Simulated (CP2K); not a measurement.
# AlSiH3F2 (SMILES F[SiH](F)[AlH2]): PM6

What is the vertical ionisation energy of AlSiH3F2 at PM6? 

The results are computed with CP2K 2026.2.

5 further runs of the same task are left out: 1 that didn't finish, 4 set aside as unsound or not needed.

### 1 The molecule

AlSiH3F2 has 7 atoms, charge 0, and is taken as a singlet. SMILES: `F[SiH](F)[AlH2]`. The shape comes from GFN2-xTB, which is rough for such elements, and wasn't checked as a minimum.

Bond lengths: F1–Si2 1.619 Å, Si2–F3 1.617 Å, Si2–Al4 2.454 Å, Si2–H5 1.469 Å, Al4–H6 1.558 Å, Al4–H7 1.562 Å. Angles: F1–Si2–F3 98.8°, F1–Si2–Al4 107.4°, F3–Si2–Al4 109.7°, F1–Si2–H5 101.3°, F3–Si2–H5 101.4°, Al4–Si2–H5 133.1°, Si2–Al4–H6 120.3°, Si2–Al4–H7 122.2°, H6–Al4–H7 117.0°.

### 2 Energy and forces at PM6

Contents of mol.inp:

```
&FORCE_EVAL
  METHOD Quickstep
  &DFT
    # Quickstep
    &QS
      METHOD PM6
      EPS_DEFAULT 1.0E-10
      &SE
        &COULOMB
          CUTOFF [angstrom] 50
          RC_RANGE [angstrom] 0
        &END
        &EXCHANGE
          CUTOFF [angstrom] 50
          RC_RANGE [angstrom] 0
        &END
      &END
    &END
    &POISSON
      PERIODIC NONE
      POISSON_SOLVER ANALYTIC
    &END
    # SCF settings
    &SCF
      SCF_GUESS ATOMIC
      EPS_SCF 1.0E-07
      MAX_SCF 150
      &DIAGONALIZATION
        ALGORITHM STANDARD
      &END
      &MIXING
        METHOD DIRECT_P_MIXING
        ALPHA 0.4
      &END
    &END
    # extra output
    &PRINT
      &MOMENTS
        PERIODIC F
        REFERENCE COM
        MAX_MOMENT 1
      &END
      &MO ON
        ENERGIES T
        OCCUPATION_NUMBERS T
        NDIGITS 6
        &EACH
          QS_SCF 0
        &END
        ADD_LAST NUMERIC
      &END
      &HIRSHFELD OFF
      &END
    &END
  &END
  &SUBSYS
    # vacuum box
    &CELL
      ABC 19.7 19.8 19.5
      PERIODIC NONE
    &END
    &COORD
      UNIT bohr
      F      0.0882124    -2.6088992     2.9153183
      Si     1.4540876    -0.9772719     0.7159605
      F      2.0176606    -3.2357025    -1.2633197
      Al    -1.7266428     1.8948851    -1.0567726
      H      3.9683871    -0.5748547     1.8208456
      H     -2.9419445     3.9855647     0.6232884
      H     -2.8597603     1.5162784    -3.7553393
    &END
    &TOPOLOGY
      &CENTER_COORDINATES
      &END
    &END
  &END
  # extra output
  &PRINT
    &FORCES ON
    &END
  &END
&END

&GLOBAL
  PROJECT mol
  RUN_TYPE ENERGY_FORCE
  PRINT_LEVEL MEDIUM
&END
```

The run is started by

```sh
OMP_NUM_THREADS=1 cp2k.psmp -i mol.inp > mol.out 2>&1
```

The program printed:

```text
CP2K| version string:                                       CP2K version 2026.2
[...]
 GLOBAL| Method name                                                        CP2K
[...]
 GLOBAL| Run type                                                   ENERGY_FORCE
[...]
                             - Atoms:                                          7
[...]
                             - Spherical basis functions:                     29
[...]
 Number of electrons:                                                         24
[...]
     1 P_Mix/Diag. 0.40E+00    0.0     0.77033609       -36.7766028495 -3.68E+01
[...]
    18 DIIS/Diag.  0.35E-07    0.0     0.00000004       -40.8054782411 -7.82E-14
  *** SCF run converged in    18 steps ***
  Core-core repulsion energy [eV]:                           1100.25759688722837
  Core Hamiltonian energy [eV]:                             -1856.39664794884879
  Two-electron integral energy [eV]:                         -708.46896161303982
  Electronic energy [eV]:                                   -2210.63112875536854
  Total energy [eV]:                                        -1110.37353186814039
  Atomic reference energy [eV]:                              1103.10994662757230
  Heat of formation [kcal/mol]:                              -167.50226814236868
[...]
 SE_DIPOLE| Moment [Debye]         -0.50007527      -2.87532511       0.37372664
 SE_DIPOLE| Derivative [a.u.]       0.00000000       0.00000000       0.00000000
 ENERGY| Total FORCE_EVAL ( QS ) energy [hartree]            -40.805478241071071
 FORCES| Atomic forces [hartree/bohr]
 FORCES|   Atom     x               y               z               |f|
 FORCES|      1 -1.20222815E-03  1.49688457E-02 -9.76877275E-03   1.79148155E-02
 FORCES|      2 -5.88094395E-02  2.26724916E-02 -2.77938474E-02   6.88846137E-02
 FORCES|      3 -5.76869089E-03  1.63146837E-02  1.30974309E-03   1.73540233E-02
 FORCES|      4  7.28661531E-02 -7.23864904E-02  4.22643897E-02   1.11065561E-01
 FORCES|      5 -5.48017654E-03  1.10975607E-02 -4.46726717E-03   1.31584446E-02
 FORCES|      6 -1.38865109E-03  7.61130557E-03  5.27713649E-03   9.36528130E-03
 FORCES|      7 -2.16966926E-04 -2.78396920E-04 -6.82138200E-03   6.83050744E-03
 FORCES| Sum     5.55111512E-17 -2.77555756E-16 -2.35922393E-16
 FORCES| Total atomic force                                       3.68480747E-16
[...]
```

Run time: 0.22 s. Hardware: 1 thread of Arm Neoverse V2, shared host.

### 3 The doublet cation at the same level

Contents of calc.inp:

```
&global
   project calc
   run_type ENERGY_FORCE
   print_level MEDIUM
&end global

&force_eval
   method Quickstep
   &dft
      charge 1
      multiplicity 2
      unrestricted_kohn_sham T
      &qs
         method PM6
         eps_default 1.0E-10
         &se
            &coulomb
               cutoff [angstrom] 50
               rc_range [angstrom] 0
            &end coulomb
            &exchange
               cutoff [angstrom] 50
               rc_range [angstrom] 0
            &end exchange
         &end se
      &end qs
      &poisson
         periodic NONE
         poisson_solver ANALYTIC
      &end poisson
      &scf
         scf_guess ATOMIC
         eps_scf 1.0E-07
         max_scf 80
         added_mos 2
         &diagonalization
            algorithm STANDARD
         &end diagonalization
         &mixing
            method DIRECT_P_MIXING
            alpha 0.4
         &end mixing
      &end scf
      &print
         &moments
            periodic F
            reference COM
            max_moment 1
         &end moments
         &mo ON
            energies T
            occupation_numbers T
            ndigits 6
            &each
               qs_scf 0
            &end each
            add_last NUMERIC
         &end mo
         &hirshfeld OFF
         &end hirshfeld
      &end print
   &end dft
   &subsys
      &cell
         abc 19.7 19.8 19.5
         periodic NONE
      &end cell
      &coord
         UNIT bohr
         F      0.0882124    -2.6088992     2.9153183
         Si     1.4540876    -0.9772719     0.7159605
         F      2.0176606    -3.2357025    -1.2633197
         Al    -1.7266428     1.8948851    -1.0567726
         H      3.9683871    -0.5748547     1.8208456
         H     -2.9419445     3.9855647     0.6232884
         H     -2.8597603     1.5162784    -3.7553393
      &end coord
      &topology
         &center_coordinates
         &end center_coordinates
      &end topology
   &end subsys
   &print
      &forces ON
      &end forces
   &end print
&end force_eval
```

The run is started by

```sh
OMP_NUM_THREADS=1 cp2k.psmp calc.inp > calc.out
```

The program printed:

```text
CP2K| version string:                                       CP2K version 2026.2
[...]
 GLOBAL| Method name                                                        CP2K
[...]
 GLOBAL| Run type                                                   ENERGY_FORCE
[...]
                             - Atoms:                                          7
[...]
                             - Spherical basis functions:                     29
[...]
 Number of electrons:                                                         12
[...]
     1 P_Mix/Diag. 0.40E+00    0.0     0.41980577       -37.0995487228 -3.71E+01
[...]
    24 DIIS/Diag.  0.66E-07    0.0     0.00000009       -40.4391939487 -6.39E-14
  *** SCF run converged in    24 steps ***
  Core-core repulsion energy [eV]:                           1100.25759688722837
  Core Hamiltonian energy [eV]:                             -1828.20237235342597
  Two-electron integral energy [eV]:                         -744.92330784457226
  Electronic energy [eV]:                                   -2200.66402627571188
  Total energy [eV]:                                        -1100.40642938848373
  Atomic reference energy [eV]:                              1103.10994662757230
  Heat of formation [kcal/mol]:                                62.34459354591679
[...]
 SE_DIPOLE| Moment [Debye]          0.58992821      -6.39630464       1.32036126
 SE_DIPOLE| Derivative [a.u.]       0.00000000       0.00000000       0.00000000
 ENERGY| Total FORCE_EVAL ( QS ) energy [hartree]            -40.439193948725034
 FORCES| Atomic forces [hartree/bohr]
 FORCES|   Atom     x               y               z               |f|
 FORCES|      1  2.36982980E-03  2.75411370E-02 -2.16657818E-02   3.51217372E-02
 FORCES|      2 -2.79770716E-02 -3.06104942E-02 -6.48528598E-03   4.19735372E-02
 FORCES|      3 -1.07387486E-02  3.13931577E-02  8.51681298E-03   3.42547394E-02
 FORCES|      4  3.15237424E-02 -3.56846613E-02  1.91728452E-02   5.13297125E-02
 FORCES|      5 -6.76590455E-03  1.29606795E-02 -5.28566024E-03   1.55465392E-02
 FORCES|      6  5.09785405E-03  7.70835507E-03  2.08238590E-02   2.27824484E-02
 FORCES|      7  6.49029845E-03 -1.33081737E-02 -1.50767891E-02   2.11315175E-02
 FORCES| Sum     2.22044605E-16  2.63677968E-16 -6.93889390E-18
 FORCES| Total atomic force                                       3.44786928E-16
[...]
```

Wall time 0.24 s (1 thread of Arm Neoverse V2, shared host).

### 4 Results

At PM6:

| quantity | value |
| --- | --- |
| singlet AlSiH3F2: total energy | -40.80548 Eh |
| singlet AlSiH3F2: dipole moment | 2.94 D |
| singlet AlSiH3F2: HOMO energy | -10.14 eV |
| singlet AlSiH3F2: heat of formation at this unrelaxed shape | -167.5 kcal/mol |
| singlet AlSiH3F2: largest force on an atom | 5.711 eV/Å |
| doublet cation: total energy | -40.43919 Eh |
| doublet cation: HOMO energy (highest over α and β) | -15.92 eV |
| doublet cation: LUMO energy (lowest over α and β) | -9.78 eV |
| doublet cation: heat of formation at this unrelaxed shape | 62.3 kcal/mol |
| doublet cation: largest force on an atom | 2.639 eV/Å |
| vertical ionisation energy (to the doublet cation) | 9.967 eV |

**Reading.** Removing an electron at fixed nuclei costs 9.97 eV (230 kcal/mol). The largest force (singlet AlSiH3F2) is 5.71 eV/Å: the shape isn't a stationary point for this species at this level.
